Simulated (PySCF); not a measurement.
# Changing the system itself: InGe (quartet), part 2 of 2

PySCF 2.14.0; each run moves one setting of the base script, with the edits that it forces. Earlier steps stand in the parts before.

### Step 6. Electric field 0.2 a.u.

Edit 4 changes electric field: none → 0.2 a.u.; step after the SCF: gradient → analyze.

Contents of input.py:

```python
from pyscf import gto, scf

mol = gto.M(
    atom='In 0 0 0; Ge 0 0 2.422',
    basis='3-21g',
    charge=0,
    spin=3,
    verbose=4,
)
mf = scf.UHF(mol)
field = 0.2  # electric field along z, atomic units
h = mf.get_hcore() + field*mol.intor('int1e_r')[2]
mf.get_hcore = lambda *args: h
e_nuc = mol.energy_nuc() - field*mol.atom_charges() @ mol.atom_coords()[:, 2]
mf.energy_nuc = lambda *args: e_nuc
mf.kernel()
mf.analyze()
print('orbital energies (hartree):', [e[max(0, n-3):n+3].round(4) for e, n in zip(mf.mo_energy, mol.nelec)])
```

Command:

```console
> python input.py
```

The log of the run:

```text
[... 36 set-up lines left out, the same as in an earlier log ...]
init E= -7766.38351762879
[... the frontier-level lines of each cycle are left out ...]

cycle= 1 E= -7782.27667454913  delta_E= -15.9  |g|= 0.378  |ddm|=  8.5
cycle= 2 E= -7782.57597182644  delta_E= -0.299  |g|= 0.129  |ddm|= 2.96
cycle= 3 E= -7782.59935543801  delta_E= -0.0234  |g|= 0.0497  |ddm|= 0.495
cycle= 4 E= -7782.60665642251  delta_E= -0.0073  |g|= 0.0148  |ddm|= 0.332
cycle= 5 E= -7782.60752649621  delta_E= -0.00087  |g|= 0.00602  |ddm|= 0.14
cycle= 6 E= -7782.60768127374  delta_E= -0.000155  |g|= 0.00263  |ddm|= 0.0669
cycle= 7 E= -7782.60771328735  delta_E= -3.2e-05  |g|= 0.000542  |ddm|= 0.028
cycle= 8 E= -7782.60771446095  delta_E= -1.17e-06  |g|= 6.13e-05  |ddm|= 0.00615
cycle= 9 E= -7782.6077144686  delta_E= -7.65e-09  |g|= 1.09e-05  |ddm|= 0.000875
cycle= 10 E= -7782.60771446889  delta_E= -2.89e-10  |g|= 2.31e-06  |ddm|= 0.0001
Extra cycle  E= -7782.60771446891  delta_E= -1.64e-11  |g|= 1.1e-06  |ddm|= 1.92e-05
converged SCF energy = -7782.60771446891  <S^2> = 3.7519192  2S+1 = 4.0009595
**** SCF Summaries ****
Total Energy =                       -7782.607714468906124
Nuclear Repulsion Energy =             313.296447872388171
One-electron Energy =               -11416.802862165182887
Two-electron Energy =                 3320.898699823888364
Two-electron Coulomb Energy =         3551.863623443028246
DFT Exchange-Correlation Energy =     -230.964923619139881
**** MO energy ****
                             alpha | beta                alpha | beta
MO #1   energy= -991.581684027096  | -991.578569952379  occ= 1 | 1
MO #2   energy= -402.608953688249  | -402.608165328533  occ= 1 | 1
MO #3   energy= -148.556002320205  | -148.552841738361  occ= 1 | 1
MO #4   energy= -137.985784523102  | -137.983111077398  occ= 1 | 1
MO #5   energy= -137.985431732747  | -137.983111077398  occ= 1 | 1
MO #6   energy= -137.985431732746  | -137.982701229234  occ= 1 | 1
MO #7   energy= -51.8168638414134  | -51.8157612836331  occ= 1 | 1
MO #8   energy= -45.8305472611585  | -45.8299788066656  occ= 1 | 1
MO #9   energy= -45.8305472611584  | -45.8299788066655  occ= 1 | 1
MO #10  energy= -45.8294751175779  | -45.8289274764032  occ= 1 | 1
MO #11  energy= -29.4476273832987  | -29.4417267089267  occ= 1 | 1
MO #12  energy= -24.9855097913746  | -24.9810542551492  occ= 1 | 1
MO #13  energy= -24.9854501319602  | -24.98076279586    occ= 1 | 1
MO #14  energy= -24.9854501319602  | -24.98076279586    occ= 1 | 1
MO #15  energy= -17.3844672589236  | -17.3819388495163  occ= 1 | 1
MO #16  energy= -17.3844672589236  | -17.3819388495162  occ= 1 | 1
MO #17  energy= -17.3839184059162  | -17.3817405615244  occ= 1 | 1
MO #18  energy= -17.3839184059162  | -17.3816306227338  occ= 1 | 1
MO #19  energy= -17.3838177780865  | -17.3816306227338  occ= 1 | 1
MO #20  energy= -7.01648054720055  | -7.01358174344941  occ= 1 | 1
MO #21  energy= -4.96866215580429  | -4.96724777918301  occ= 1 | 1
MO #22  energy= -4.96866215580426  | -4.96724777918297  occ= 1 | 1
MO #23  energy= -4.96619081336488  | -4.96466321842334  occ= 1 | 1
MO #24  energy= -4.90866045838834  | -4.8908848004943   occ= 1 | 1
MO #25  energy= -3.3781610044226   | -3.36638337193563  occ= 1 | 1
MO #26  energy= -3.3715940265266   | -3.35893893473883  occ= 1 | 1
MO #27  energy= -3.37159402652657  | -3.35893893473881  occ= 1 | 1
MO #28  energy= -1.41676975269336  | -1.41570721691547  occ= 1 | 1
MO #29  energy= -1.41676975269336  | -1.41570721691546  occ= 1 | 1
MO #30  energy= -1.41330616576701  | -1.41193800497992  occ= 1 | 1
MO #31  energy= -1.41330616576696  | -1.4119380049799   occ= 1 | 1
MO #32  energy= -1.41245610322971  | -1.41142024918211  occ= 1 | 1
MO #33  energy= -1.01266381354626  | -0.99888227932265  occ= 1 | 1
MO #34  energy= -1.00620445867953  | -0.992439910784899 occ= 1 | 1
MO #35  energy= -1.0062044586795   | -0.992439910784873 occ= 1 | 1
MO #36  energy= -0.999450549589584 | -0.985482976735997 occ= 1 | 1
MO #37  energy= -0.999450549589536 | -0.985482976735972 occ= 1 | 1
MO #38  energy= -0.588705906347168 | -0.508374046056509 occ= 1 | 1
MO #39  energy= -0.392456908912821 | -0.331801027548125 occ= 1 | 1
MO #40  energy= -0.235974674004618 | 0.0769338343655218 occ= 1 | 0
MO #41  energy= -0.185288723093868 | 0.0769338343655729 occ= 1 | 0
MO #42  energy= -0.185288723093854 | 0.120387926383353  occ= 1 | 0
MO #43  energy= 0.266202823620107  | 0.354033386266786  occ= 0 | 0
MO #44  energy= 0.300950998996595  | 0.376902959759462  occ= 0 | 0
MO #45  energy= 0.30095099899663   | 0.376902959759564  occ= 0 | 0
MO #46  energy= 0.379977046610788  | 0.421464427498294  occ= 0 | 0
MO #47  energy= 0.464374069610155  | 0.495807806756922  occ= 0 | 0
MO #48  energy= 0.464374069610173  | 0.495807806756953  occ= 0 | 0
MO #49  energy= 0.681878290308986  | 0.702279421805102  occ= 0 | 0
MO #50  energy= 0.866399448381922  | 0.880493017408308  occ= 0 | 0
MO #51  energy= 1.01108021439454   | 1.01899754674484   occ= 0 | 0
MO #52  energy= 1.01108021439458   | 1.01899754674495   occ= 0 | 0
MO #53  energy= 1.34163599857337   | 1.34453537506647   occ= 0 | 0

To work with the spin densities directly, `use mulliken_meta_spin()` only printing them here.

 ** Mulliken spin pop alpha/beta on meta-lowdin orthogonal AOs **
 ** Mulliken Spin Density (per AO)  **
spin_pop of  0 In 1s        0.00000
spin_pop of  0 In 2s        0.00001
spin_pop of  0 In 3s        0.00006
spin_pop of  0 In 4s        0.00046
spin_pop of  0 In 5s        0.51187
spin_pop of  0 In 6s        0.02709
spin_pop of  0 In 2px       0.00000
spin_pop of  0 In 2py       0.00000
spin_pop of  0 In 2pz       0.00000
spin_pop of  0 In 3px       0.00001
spin_pop of  0 In 3py       0.00001
spin_pop of  0 In 3pz       0.00001
spin_pop of  0 In 4px       0.00001
spin_pop of  0 In 4py       0.00001
spin_pop of  0 In 4pz       0.00007
spin_pop of  0 In 5px       0.92078
spin_pop of  0 In 5py       0.92078
spin_pop of  0 In 5pz       0.04937
spin_pop of  0 In 6px       0.06013
spin_pop of  0 In 6py       0.06013
spin_pop of  0 In 6pz       0.26815
spin_pop of  0 In 3dxy     -0.00000
spin_pop of  0 In 3dyz      0.00000
spin_pop of  0 In 3dz^2     0.00000
spin_pop of  0 In 3dxz      0.00000
spin_pop of  0 In 3dx2-y2   -0.00000
spin_pop of  0 In 4dxy      0.00000
spin_pop of  0 In 4dyz     -0.00013
spin_pop of  0 In 4dz^2    -0.00108
spin_pop of  0 In 4dxz     -0.00013
spin_pop of  0 In 4dx2-y2   -0.00000
spin_pop of  1 Ge 1s        0.00000
spin_pop of  1 Ge 2s        0.00000
spin_pop of  1 Ge 3s        0.00001
spin_pop of  1 Ge 4s        0.13017
spin_pop of  1 Ge 5s        0.01413
spin_pop of  1 Ge 2px       0.00000
spin_pop of  1 Ge 2py       0.00000
spin_pop of  1 Ge 2pz       0.00000
spin_pop of  1 Ge 3px      -0.00000
spin_pop of  1 Ge 3py      -0.00000
spin_pop of  1 Ge 3pz      -0.00000
spin_pop of  1 Ge 4px       0.00719
spin_pop of  1 Ge 4py       0.00719
spin_pop of  1 Ge 4pz      -0.00006
spin_pop of  1 Ge 5px       0.01191
spin_pop of  1 Ge 5py       0.01191
spin_pop of  1 Ge 5pz      -0.00017
spin_pop of  1 Ge 3dxy     -0.00000
spin_pop of  1 Ge 3dyz      0.00010
spin_pop of  1 Ge 3dz^2    -0.00010
spin_pop of  1 Ge 3dxz      0.00010
spin_pop of  1 Ge 3dx2-y2   -0.00000
 ** Mulliken Spin Density (per atom)  **
spin density of  0 In =      2.81761
spin density of  1 Ge =      0.18239
 ** Mulliken pop alpha/beta on meta-lowdin orthogonal AOs **
 ** Mulliken pop       alpha | beta **
pop of  0 In 1s        1.00000 | 1.00000
pop of  0 In 2s        0.99999 | 0.99998
pop of  0 In 3s        0.99996 | 0.99990
pop of  0 In 4s        0.99977 | 0.99931
pop of  0 In 5s        0.87242 | 0.36054
pop of  0 In 6s        0.11262 | 0.08553
pop of  0 In 2px       1.00000 | 1.00000
pop of  0 In 2py       1.00000 | 1.00000
pop of  0 In 2pz       1.00000 | 0.99999
pop of  0 In 3px       0.99997 | 0.99996
pop of  0 In 3py       0.99997 | 0.99996
pop of  0 In 3pz       0.99997 | 0.99996
pop of  0 In 4px       0.99971 | 0.99970
pop of  0 In 4py       0.99971 | 0.99970
pop of  0 In 4pz       0.99977 | 0.99970
pop of  0 In 5px       0.92107 | 0.00029
pop of  0 In 5py       0.92107 | 0.00029
pop of  0 In 5pz       0.65365 | 0.60428
pop of  0 In 6px       0.06034 | 0.00021
pop of  0 In 6py       0.06034 | 0.00021
pop of  0 In 6pz       0.56351 | 0.29536
pop of  0 In 3dxy      1.00000 | 1.00000
pop of  0 In 3dyz      1.00000 | 1.00000
pop of  0 In 3dz^2     0.99997 | 0.99997
pop of  0 In 3dxz      1.00000 | 1.00000
pop of  0 In 3dx2-y2    1.00000 | 1.00000
pop of  0 In 4dxy      1.00000 | 1.00000
pop of  0 In 4dyz      0.99971 | 0.99983
pop of  0 In 4dz^2     0.99824 | 0.99932
pop of  0 In 4dxz      0.99971 | 0.99983
pop of  0 In 4dx2-y2    1.00000 | 1.00000
pop of  1 Ge 1s        1.00000 | 1.00000
pop of  1 Ge 2s        0.99999 | 0.99998
pop of  1 Ge 3s        0.99979 | 0.99978
pop of  1 Ge 4s        0.54908 | 0.41892
pop of  1 Ge 5s        0.07305 | 0.05892
pop of  1 Ge 2px       1.00000 | 0.99999
pop of  1 Ge 2py       1.00000 | 0.99999
pop of  1 Ge 2pz       0.99999 | 0.99999
pop of  1 Ge 3px       0.99996 | 0.99996
pop of  1 Ge 3py       0.99996 | 0.99996
pop of  1 Ge 3pz       0.99997 | 0.99997
pop of  1 Ge 4px       0.00737 | 0.00018
pop of  1 Ge 4py       0.00737 | 0.00018
pop of  1 Ge 4pz       0.17297 | 0.17303
pop of  1 Ge 5px       0.01197 | 0.00006
pop of  1 Ge 5py       0.01197 | 0.00006
pop of  1 Ge 5pz       0.00659 | 0.00676
pop of  1 Ge 3dxy      1.00000 | 1.00000
pop of  1 Ge 3dyz      0.99992 | 0.99982
pop of  1 Ge 3dz^2     0.99871 | 0.99880
pop of  1 Ge 3dxz      0.99992 | 0.99982
pop of  1 Ge 3dx2-y2    1.00000 | 1.00000
In total            42.00000 | 39.00000
 ** Mulliken atomic charges   ( Nelec_alpha | Nelec_beta ) **
charge of  0In =     -2.50524  (    27.16143     24.34381 )
charge of  1Ge =      2.50524  (    14.83857     14.65619 )
Dipole moment(X, Y, Z, Debye): -0.00000, -0.00000, 53.96469
orbital energies (hartree): [array([-0.236 , -0.1853, -0.1853,  0.2662,  0.301 ,  0.301 ]), array([-0.9855, -0.5084, -0.3318,  0.0769,  0.0769,  0.1204])]
```

It took 1.2 s on 1 thread, shared host.

The electric field (0.2 a.u.) was meant as a poor choice, so the numbers below may not describe InGe (quartet) as the base run means it. Outcome: E(SCF) = -7782.607714 Eh, 10 cycles, ⟨S²⟩ = 3.752, μ = 53.96 D (reversed against the base).

### Step 7. Comparison

What follows sums up all 2 parts.

```tsv
run	E(SCF) (hartree)	from base (eV)	cycles	gap, α spin (eV)	SCF dipole (D)
base	-7780.047097	0	11	8.01	1.74
electric field 0.001 a.u.	-7780.046485	+0.0166	11	7.99	1.37
charge +2	-7779.272419	+21.0801	12	6.49	n/a
bond 1.938 Å	-7779.877845	+4.6056	11	8.24	0.95
electric field 0.2 a.u. (poor choice)	-7782.607714	not comparable	10	12.29	53.96
```

Rows marked «poor choice» come from settings spoiled on purpose.
